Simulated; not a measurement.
**TiClO (Pmmn): equation of state**

One table from this session's results is given with a row withheld; the runs are named, their logs left out.

Method: DFT PBE, scalar-relativistic, plane waves, PAW.

The runs add the D3(BJ) dispersion term to the functional named.

### The starting structure

The structure is orthorhombic, space group Pmmn (No. 59). Conventional cell: a = 3.215 Å, b = 3.990 Å, c = 7.480 Å, α = 90.00°, β = 90.00°, γ = 90.00°. Ti (site symmetry mm2) has 4 O at 2.00 to 2.08 Å and 2 Cl at 2.40 Å as nearest neighbours. Around Cl (site symmetry mm2) lie 2 Ti at 2.40 Å. O (site symmetry mm2) has 4 Ti at 2.00 to 2.08 Å as nearest neighbours.

Coordinates:

```
Ti Cl O
1.0
     3.21496    0.00000    0.00000
     0.00000    3.99006    0.00000
     0.00000    0.00000    7.48007
Ti Cl O
2 2 2
Cartesian
  0.0000 1.9950 0.7067
  1.6075 0.0000 6.7734
  1.6075 1.9950 2.4925
  0.0000 0.0000 4.9876
  1.6075 1.9950 6.8710
  0.0000 0.0000 0.6091
```

This cell comes from an earlier session at PBE: 15.992 Å³/atom at 0.00 GPa, on a 10×8×4 mesh.

Volume factors to run: 0.980, 1.020, 0.960, 1.040.

The first run:

Contents of input.yaml:

```yaml
crystal:
  lattice:
    - [3.1933857987, 0.0, 0.0]
    - [0.0, 3.9632795623, 0.0]
    - [0.0, 0.0, 7.4298625143]
  atoms:
    - { symbol: Ti, position: [0.0, 0.5, 0.0944743972] }
    - { symbol: Ti, position: [0.5, 0.0, 0.9055256028] }
    - { symbol: Cl, position: [0.5, 0.5, 0.3332208541] }
    - { symbol: Cl, position: [0.0, 0.0, 0.6667791459] }
    - { symbol: O, position: [0.5, 0.5, 0.9185743142] }
    - { symbol: O, position: [0.0, 0.0, 0.0814256858] }
basis:
  ecutwfc: 420
  ecutrho_ratio: 4
kpoints:
  mp_grid: { grid: [10, 8, 4] }
hamiltonian:
  xc: pbe
  dispersion: d3bj
scf:
  occupations: { method: gaussian, width: 0.05 }
output:
  forces: true
  stress: true
  eigenvalues: true
relax:
  f_tol: 0.01
  max_steps: 40
  cell: { stress_tol: 0.1, fix: [volume] }
```

Run with:

```
dft run input.yaml --threads 4 --pin off --max-ram 10240MiB --backend cpu --events-out ev --progress --plain --runs-dir out
```

Among the steps run: Scaling the volume by 0.980; At 1.020 of the relaxed volume; Volume × 0.960; Scaling the volume by 1.040.

One table of the session follows, with a row left open; its other results are not shown here.

| volume (Å³/atom) | energy (meV/atom) | pressure (GPa) |
| --- | --- | --- |
| 15.353 | 2.75 | 1.50 |
| 15.672 | ? | ? |
| 15.992 | 0.00 | 0.00 |
| 16.312 | 0.48 | -0.50 |
| 16.632 | 1.79 | -0.85 |

Q: Estimate the row for volume (Å³/atom) = 15.672 from the others.

Worked estimate for «energy (meV/atom)». A straight line through the neighbours (15.353, 2.75) and (15.992, 0.00) gives 2.75 + (0.00 − 2.75) × (15.672 − 15.353) / (15.992 − 15.353) = 1.38; a parabola fitted to 3 rows on both sides gives 0.76.

As computed: energy (meV/atom): 0.64; pressure (GPa): 0.68. In «energy (meV/atom)» the line misses by +0.74 and the parabola by +0.12.

volume (Å³/atom), energy (meV/atom) and a bar:
```
    15.35        2.7 ##############################
    15.67        0.6 #######
    15.99        0.0 
    16.31        0.5 #####
    16.63        1.8 ####################
```

Wall times with 6 atoms in the input, where recorded: PBE+D3(BJ) fixed-volume relaxation (4 runs), 12 to 13 s each; PBE+D3(BJ) single point, 19 s. They ran on 4 threads of Intel Xeon 6975P-C (Granite Rapids). Each time covers all that its run computed. The hosts were shared, and the program was a development build.
